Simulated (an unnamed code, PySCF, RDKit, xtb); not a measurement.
# SiN2H3F+: a search for the lowest isomer, part 2 of 2

Given the formula SiN2H3F+ (charge +1, odd number of electrons) and nothing else, which arrangement of the atoms is the most stable in the gas at 600 K, and what are its properties?

xtb, the unnamed code and PySCF; isolated molecules. The steps go on from the part before.

## 12. c796 at CCSD(T)/def2-SVP

input.yaml

```yaml
crystal:
  periodic: [false, false, false]
  atoms:
    - {symbol: F, position_ang: [2.284206, 0.225241, -1.014752]}
    - {symbol: N, position_ang: [0.324866, -0.854822, 0.564441]}
    - {symbol: N, position_ang: [-0.519759, 0.296260, -1.872144]}
    - {symbol: Si, position_ang: [0.748542, -0.080007, -0.824776]}
    - {symbol: H, position_ang: [0.984981, -1.146443, 1.288595]}
    - {symbol: H, position_ang: [-0.384191, 0.767562, -2.779027]}
    - {symbol: H, position_ang: [-0.648715, -1.088633, 0.773625]}
basis:
  gaussian:
    orbitals: def2-SVP
scf:
  omitted_lower_state_checks: [cluster_reference]
correlation:
  method: ccsd_t
  frozen_orbitals: {Si: 5, "N": 1, F: 1, H: 0}
magnetization:
  spin_polarized: true
  initial_magnetization: 1
total_charge: 1
```

Started as:

```bash
$ dft run input.yaml --threads 1 --pin off --max-ram 2610MiB --events-out events.jsonl --progress --plain --runs-dir runs
```

What it wrote, cut to the lines that bear on the results:

```text
Warning: RAYON_NUM_THREADS=1 ignored (pool sized by the plan → 1); use --threads N
Functional definition: HF
  name "HF"
[...]
735 factors; integrals over basis functions are off by at most 1.2e-3 eV
[...]
mean field -13565.92533873 eV, -498.5385608839 hartree, gradient 4.4e-6 eV, S^2 0.758847; 5 other end points of the search recorded, 0 dependent functions left out
8 core orbitals not correlated: weight in the atoms' cores, before any rotation towards them, 1.000 or more for the frozen orbitals, at most 0.000 for the correlated occupied ones
reference -13565.92533873 eV, -498.5385608839 hartree; 12, 11 occupied and 55, 56 virtual orbitals, 735 factors
second order -15.33617854 eV of doubles, -0.00000000 eV of singles
cycle   1  -15.65682015 eV  change   -3.2e-1 eV  update   9.6e-2
[...]
cycle  12  -16.14283122 eV  change   -2.0e-5 eV  update   1.7e-5
perturbative correction -0.38947809 eV, -0.0143130559 hartree
Total energy: -13582.45764804 eV, -499.1461120451 hartree
Checks for a lower state left out: cluster_reference
```

It took 7.5 s on 1 thread of Intel Xeon 6975P-C (Granite Rapids), shared host.

## 13. Free energies and the winner

Energies in kcal/mol from c796; G adds the thermal terms to the CCSD(T)/def2-SVP + MP2/def2-TZVPP - MP2/def2-SVP energy. The columns left of the relaxed level are at the tight-binding geometries.

```tsv
label	SMILES	spin	GFN2-xTB	HF/STO-3G	r2SCAN-D4/def2-SVP	B3LYP-D3(BJ)/def2-SVP	HF/def2-SVP	MP2/def2-SVP	CCSD(T)/def2-SVP + MP2/def2-TZVPP - MP2/def2-SVP	G	share at equilibrium	T1
c796	[NH][Si](=[NH2+])F	doublet	0.0	0.0	0.0	0.0	0.0	0.0	0.0	0.0	100.0 %	0.018
c070a	[NH2][NH][Si][F] ‡	doublet	9.5	-11.4	8.1	-1.2	13.2	3.7	11.3	15.3	< 0.1 %	0.016
c487	[NH2][NH][Si][F] ‡	doublet	9.7	-8.2	11.8	2.0	16.2	6.8	14.1	16.9	< 0.1 %	0.016
```

‡ marks the bonded skeleton alone, with all bonds drawn single: no Lewis structure was assigned that passes a check against the bond lengths.

Lowest found: c796, `[NH][Si](=[NH2+])F`, a doublet of point group Cs. Bond lengths: F1–Si4 1.577 Å, N2–Si4 1.646 Å, N3–Si4 1.687 Å, N2–H5 1.022 Å, N3–H6 1.031 Å, N2–H7 1.023 Å. Angles: F1–Si4–N2 116.3°, F1–Si4–N3 127.9°, N2–Si4–N3 115.8°, Si4–N2–H5 124.5°, Si4–N2–H7 121.7°, Si4–N3–H6 123.3°, H5–N2–H7 113.9°.

```xyz
7

F     2.2842    0.2252   -1.0148
N     0.3249   -0.8548    0.5644
N    -0.5198    0.2963   -1.8721
Si    0.7485   -0.0800   -0.8248
H     0.9850   -1.1464    1.2886
H    -0.3842    0.7676   -2.7790
H    -0.6487   -1.0886    0.7736
```

## 14. Density, orbitals and dipole (PBE0/def2-TZVPD)

input.yaml

```yaml
crystal:
  periodic: [false, false, false]
  atoms:
    - {symbol: F, position_ang: [2.284206, 0.225241, -1.014752]}
    - {symbol: "N", position_ang: [0.324866, -0.854822, 0.564441]}
    - {symbol: "N", position_ang: [-0.519759, 0.296260, -1.872144]}
    - {symbol: Si, position_ang: [0.748542, -0.080007, -0.824776]}
    - {symbol: H, position_ang: [0.984981, -1.146443, 1.288595]}
    - {symbol: H, position_ang: [-0.384191, 0.767562, -2.779027]}
    - {symbol: H, position_ang: [-0.648715, -1.088633, 0.773625]}
basis:
  gaussian: {orbitals: def2-TZVPD}
total_charge: 1
magnetization: {spin_polarized: true, initial_magnetization: 1}
hamiltonian: {xc: {name: PBE0}}
output: {forces: true, orbitals: {seedname: orbitals}}
```

Started as:

```bash
$ dft run input.yaml --threads 1 --pin off --max-ram 2610MiB --events-out events.jsonl --progress --plain --runs-dir runs
```

What it wrote, cut to the lines that bear on the results:

```text
Warning: RAYON_NUM_THREADS=1 ignored (pool sized by the plan → 1); use --threads N
Functional definition: PBE0
  name "PBE0"
[...]
1004 factors; their error is unknown
[...]
mean field -13609.78201254 eV, -500.1502639192 hartree, gradient 2.0e-5 eV, S^2 0.756683; 2 other end points of the search recorded, 0 dependent functions left out
[...]
reference -13609.78204516 eV, -500.1502651182 hartree; 20, 19 occupied and 164, 165 virtual orbitals, 1004 factors
[...]
Atom 2 at    -0.519759     0.296260    -1.872144 Å, force     0.180879     0.076850    -0.103005 eV/Å
Atom 3 at     0.748542    -0.080007    -0.824776 Å, force     0.895600    -0.012496     0.256175 eV/Å
Atom 4 at     0.984981    -1.146443     1.288595 Å, force    -0.240150     0.126826    -0.303211 eV/Å
Atom 5 at    -0.384191     0.767562    -2.779027 Å, force     0.026469    -0.145207     0.291074 eV/Å
Atom 6 at    -0.648715    -1.088633     0.773625 Å, force     0.379513     0.098505    -0.096522 eV/Å
Dipole moment:    -0.338339    -0.129939     0.150955 e Å
```

Run time: 11 s. Hardware: 1 thread of Intel Xeon 6975P-C (Granite Rapids), shared host.

## 15. Frequencies after a tight-binding relaxation (GFN2-xTB)

start.xyz

```xyz
7
c796
F      2.284206     0.225241    -1.014752
N      0.324866    -0.854822     0.564441
N     -0.519759     0.296260    -1.872144
Si     0.748542    -0.080007    -0.824776
H      0.984981    -1.146443     1.288595
H     -0.384191     0.767562    -2.779027
H     -0.648715    -1.088633     0.773625
```

Started as:

```bash
$ xtb start.xyz --gfn 2 --ohess tight --chrg 1 --uhf 1
```

What it wrote, cut to the lines that bear on the results:

```text
[...]
         ::                     SUMMARY                     ::
         :::::::::::::::::::::::::::::::::::::::::::::::::::::
         :: total energy             -13.379488345013 Eh    ::
         :: gradient norm              0.000285197780 Eh/a0 ::
         :: HOMO-LUMO gap              5.992987919289 eV    ::
         ::.................................................::
         :: SCC energy               -13.503697719641 Eh    ::
         :: -> isotropic ES            0.128648118496 Eh    ::
         :: -> anisotropic ES         -0.013054806408 Eh    ::
         :: -> anisotropic XC         -0.002470582881 Eh    ::
         :: -> dispersion             -0.002681347442 Eh    ::
         :: repulsion energy           0.124209374627 Eh    ::
         :: add. restraining           0.000000000000 Eh    ::
         :: total charge               1.000000000000 e     ::
         :::::::::::::::::::::::::::::::::::::::::::::::::::::
[...]
          | TOTAL ENERGY              -13.379488344817 Eh   |
          | TOTAL ENTHALPY            -13.332590730468 Eh   |
          | TOTAL FREE ENERGY         -13.368185651426 Eh   |
          | GRADIENT NORM               0.000285403152 Eh/α |
[...]
```

## 16. Electronic excitations (TD-CAM-B3LYP/def2-SVPD)

input.xyz

```xyz
7

F      2.284206     0.225241    -1.014752
N      0.324866    -0.854822     0.564441
N     -0.519759     0.296260    -1.872144
Si     0.748542    -0.080007    -0.824776
H      0.984981    -1.146443     1.288595
H     -0.384191     0.767562    -2.779027
H     -0.648715    -1.088633     0.773625
```

input.py

```python
from pyscf import gto, dft, tdscf

mol = gto.M(
    atom='input.xyz',
    basis='def2-svpd',
    max_memory=1860,
    verbose=3,
    spin=1,
    charge=1,
)

myscf = dft.UKS(mol, xc='cam-b3lyp')
myscf = myscf.density_fit(auxbasis='def2-universal-jkfit')
myscf.max_cycle = 100
myscf.grids.level = 2
myscf.kernel()
if not myscf.converged:
    myscf = myscf.newton().run(myscf.mo_coeff, myscf.mo_occ)

etot = myscf.e_tot
print('E(%s) = %.9f' % ('CAM-B3LYP', etot))

td = myscf.TDA()
td.nstates = 5
td.kernel()
td.analyze()
roots = td.e * 27.211386
osc = td.oscillator_strength()
print('state   eV      nm      f')
for i, (w, f) in enumerate(zip(roots, osc), 1):
    print('%3d %9.4f %8.1f %9.5f' % (i, w, 1239.842 / w, f))
```

Started as:

```bash
$ OMP_NUM_THREADS=1 python input.py
```

What it wrote:

```text
WARN: HOMO -0.305756512489857 >= LUMO -0.305756512489857

converged SCF energy = -500.07805982267  <S^2> = 0.75620198  2S+1 = 2.0061924
E(CAM-B3LYP) = -500.078059823
Excitation energies (eV)
[0.8224677  3.39995854 5.32925155 6.31438928 6.41637535]

** Excitation energies and oscillator strengths **
state   eV      nm      f
  1    0.8225   1507.5   0.00011
  2    3.4000    364.7   0.04966
  3    5.3293    232.6   0.00003
  4    6.3144    196.4   0.00390
  5    6.4164    193.2   0.00217
```

The roots found:

```tsv
excited state	energy (eV)	strength
1	0.822	0.0001
2	3.400	0.0497
3	5.329	0.0000
4	6.314	0.0039
5	6.416	0.0022
```

## 17. One electron fewer at the same geometry (PBE0/def2-TZVPD)

Changes to input.yaml since step 14:

```diff
@@ -12,5 +12,3 @@
   gaussian: {orbitals: def2-TZVPD}
-total_charge: 1
-magnetization: {spin_polarized: true, initial_magnetization: 1}
 hamiltonian: {xc: {name: PBE0}}
-output: {forces: true, orbitals: {seedname: orbitals}}
+total_charge: 2
```

Started as:

```bash
$ dft run input.yaml --threads 1 --pin off --max-ram 2610MiB --events-out events.jsonl --progress --plain --runs-dir runs
```

What it wrote, cut to the lines that bear on the results:

```text
Warning: RAYON_NUM_THREADS=1 ignored (pool sized by the plan → 1); use --threads N
[... 2 set-up lines as earlier in the session ...]
[...]
1004 factors; their error is unknown
[...]
mean field -13591.42414501 eV, -499.4756247311 hartree, gradient 7.0e-5 eV, S^2 0.000000; 0 other end points of the search recorded, 0 dependent functions left out
reference -13591.42417239 eV, -499.4756257371 hartree; 19, 19 occupied and 165, 165 virtual orbitals, 1004 factors
Total energy: -13591.42417239 eV, -499.4756257371 hartree
```

It took 3.3 s on 1 thread of Intel Xeon 6975P-C (Granite Rapids), shared host.

Difference from the parent: 18.36 eV. Only this spin of the product was run; a higher spin can lie lower.

## 18. One electron more at the same geometry (PBE0/def2-TZVPD)

input.yaml

```yaml
crystal:
  periodic: [false, false, false]
  atoms:
    - {symbol: F, position_ang: [2.284206, 0.225241, -1.014752]}
    - {symbol: N, position_ang: [0.324866, -0.854822, 0.564441]}
    - {symbol: N, position_ang: [-0.519759, 0.296260, -1.872144]}
    - {symbol: Si, position_ang: [0.748542, -0.080007, -0.824776]}
    - {symbol: H, position_ang: [0.984981, -1.146443, 1.288595]}
    - {symbol: H, position_ang: [-0.384191, 0.767562, -2.779027]}
    - {symbol: H, position_ang: [-0.648715, -1.088633, 0.773625]}
basis:
  gaussian: {orbitals: def2-TZVPD}
hamiltonian: {xc: pbe0}
scf: {lower_state_search: "off"}
```

Started as:

```bash
$ dft run input.yaml --threads 1 --pin off --max-ram 2610MiB --events-out events.jsonl --progress --plain --runs-dir runs
```

What it wrote, cut to the lines that bear on the results:

```text
Warning: RAYON_NUM_THREADS=1 ignored (pool sized by the plan → 1); use --threads N
[... 2 set-up lines as earlier in the session ...]
[...]
1004 factors; their error is unknown
[...]
mean field -13618.51851969 eV, -500.4713246354 hartree, gradient 2.3e-6 eV, S^2 0.000000; 0 other end points of the search recorded, 0 dependent functions left out
reference -13618.51855764 eV, -500.4713260299 hartree; 20, 20 occupied and 164, 164 virtual orbitals, 1004 factors
Total energy: -13618.51855764 eV, -500.4713260299 hartree
Checks for a lower state left out: stability, starts, cluster_reference, orbital_swaps, neighbouring_geometries, increment
```

Run time: 2 s. Hardware: 1 thread of Intel Xeon 6975P-C (Granite Rapids), shared host.

Parent less the species with the added electron: 8.74 eV.

## 19. The quartet at the same geometry (PBE0/def2-TZVPD)

input.yaml

```yaml
basis:
  gaussian:
    orbitals: def2-TZVPD
crystal:
  periodic: [false, false, false]
  atoms:
    - {symbol: F, position_ang: [2.284206, 0.225241, -1.014752]}
    - {symbol: "N", position_ang: [0.324866, -0.854822, 0.564441]}
    - {symbol: "N", position_ang: [-0.519759, 0.296260, -1.872144]}
    - {symbol: Si, position_ang: [0.748542, -0.080007, -0.824776]}
    - {symbol: H, position_ang: [0.984981, -1.146443, 1.288595]}
    - {symbol: H, position_ang: [-0.384191, 0.767562, -2.779027]}
    - {symbol: H, position_ang: [-0.648715, -1.088633, 0.773625]}
hamiltonian:
  xc: pbe0
magnetization:
  spin_polarized: true
  initial_magnetization: 3
total_charge: 1
```

Started as:

```bash
$ dft run input.yaml --threads 1 --pin off --max-ram 2610MiB --events-out events.jsonl --progress --plain --runs-dir runs
```

What it wrote, cut to the lines that bear on the results:

```text
Warning: RAYON_NUM_THREADS=1 ignored (pool sized by the plan → 1); use --threads N
[... 2 set-up lines as earlier in the session ...]
[...]
1004 factors; their error is unknown
[...]
mean field -13604.04458272 eV, -499.9394172625 hartree, gradient 7.8e-6 eV, S^2 3.769888; 6 other end points of the search recorded, 0 dependent functions left out
reference -13604.04463208 eV, -499.9394190764 hartree; 21, 18 occupied and 163, 166 virtual orbitals, 1004 factors
Total energy: -13604.04463208 eV, -499.9394190764 hartree
```

Run time: 21 s. Hardware: 1 thread of Intel Xeon 6975P-C (Granite Rapids), shared host; peak memory 0.61 GiB.

It lies 5.74 eV above the doublet.

## 20. Stability of the SCF solution (PBE0/def2-SVP)

run.py

```python
from pyscf import gto, dft

molecule = gto.M(
    atom='''
F        2.284206       0.225241      -1.014752
N        0.324866      -0.854822       0.564441
N       -0.519759       0.296260      -1.872144
Si       0.748542      -0.080007      -0.824776
H        0.984981      -1.146443       1.288595
H       -0.384191       0.767562      -2.779027
H       -0.648715      -1.088633       0.773625
''',
    max_memory=1860,
    spin=1,
    basis='def2-svp',
    verbose=3,
    charge=1,
)

ks = dft.UKS(molecule)
ks.xc = 'pbe0'
ks = ks.density_fit(auxbasis='def2-universal-jkfit')
ks.max_cycle = 100
ks.grids.level = 3
ks.kernel()
if not ks.converged:
    ks = ks.newton().run(ks.mo_coeff, ks.mo_occ)

energy = ks.e_tot
print('Final energy', energy)
mo_i, mo_e, stable_i, stable_e = ks.stability(internal=True, external=True, return_status=True)
print('stable: internal', stable_i, 'external', stable_e)
```

Started as:

```bash
$ OMP_NUM_THREADS=1 python run.py
```

What it wrote:

```text
WARN: HOMO -0.303439828191609 >= LUMO -0.303439828191609

converged SCF energy = -499.779161101779  <S^2> = 0.75703966  2S+1 = 2.0070273
Final energy -499.77916110177864
<class 'pyscf.df.df_jk.DFUKS'> wavefunction is stable in the internal stability analysis
<class 'pyscf.df.df_jk.DFUKS'> wavefunction is stable in the real -> complex stability analysis
<class 'pyscf.df.df_jk.DFUKS'> wavefunction has an UHF/UKS -> GHF/GKS instability
stable: internal True external False
```

The stability test raises a flag; for an open shell a flag towards a general spinor solution can be the free rotation of the spin.

## 21. Summary of results

What follows sums up all 2 parts.

| quantity | value |
| --- | --- |
| lowest structure found | [NH][Si](=[NH2+])F, doublet, Cs |
| next finalist | [NH2][NH][Si][F] ‡, doublet, 15.3 kcal/mol higher in G |
| share at equilibrium, among the finalists | 100.0 % |
| funnel | 34 starts, 16 minima at GFN2-xTB, 7 screening runs, 2 rescued, 6 relaxed, 3 ranked |
| harmonic wavenumbers, lowest and highest (B3LYP-D3(BJ)/def2-SVP) | 54 and 3603 cm⁻¹ |
| rotational constants, same geometry | 0.2493, 0.2267, 0.1187 cm⁻¹ |
| HOMO energy (highest over α and β) (PBE0/def2-TZVPD) | -15.09 eV |
| LUMO energy (lowest over α and β) (PBE0/def2-TZVPD) | -10.89 eV |
| lowest excitation (TD-CAM-B3LYP/def2-SVPD) | 0.82 eV (f = 0.000) |
| strongest of the states computed, same level | 3.40 eV (f = 0.050) |
| vertical ionisation energy (to the singlet ion of charge +2) | 18.36 eV |
| vertical recombination energy (electron added) | 8.74 eV |
| vertical quartet less doublet | +5.74 eV |

In words: `[NH][Si](=[NH2+])F` comes out lowest. The margin of 15.3 kcal/mol over the next finalist is beyond the usual error of the last level; it says nothing of structures that weren't ranked. r2SCAN-D4/def2-SVP, HF/def2-SVP and MP2/def2-SVP already put its bonding pattern lowest among the structures in one piece; GFN2-xTB favours the doublet [NH2+]=N[SiH]F (c944a, not a finalist); HF/STO-3G and B3LYP-D3(BJ)/def2-SVP favour the doublet [NH2][NH][Si][F] ‡. The stability test raises a flag; for an open shell a flag towards a general spinor solution can be the free rotation of the spin. The search is not exhaustive (a finite list of starts, one conformer a finalist), so a lower isomer can't be ruled out. Patterns outside the rules of the enumeration were met only by chance.

‡ marks the bonded skeleton alone, with all bonds drawn single: no Lewis structure was assigned that passes a check against the bond lengths.
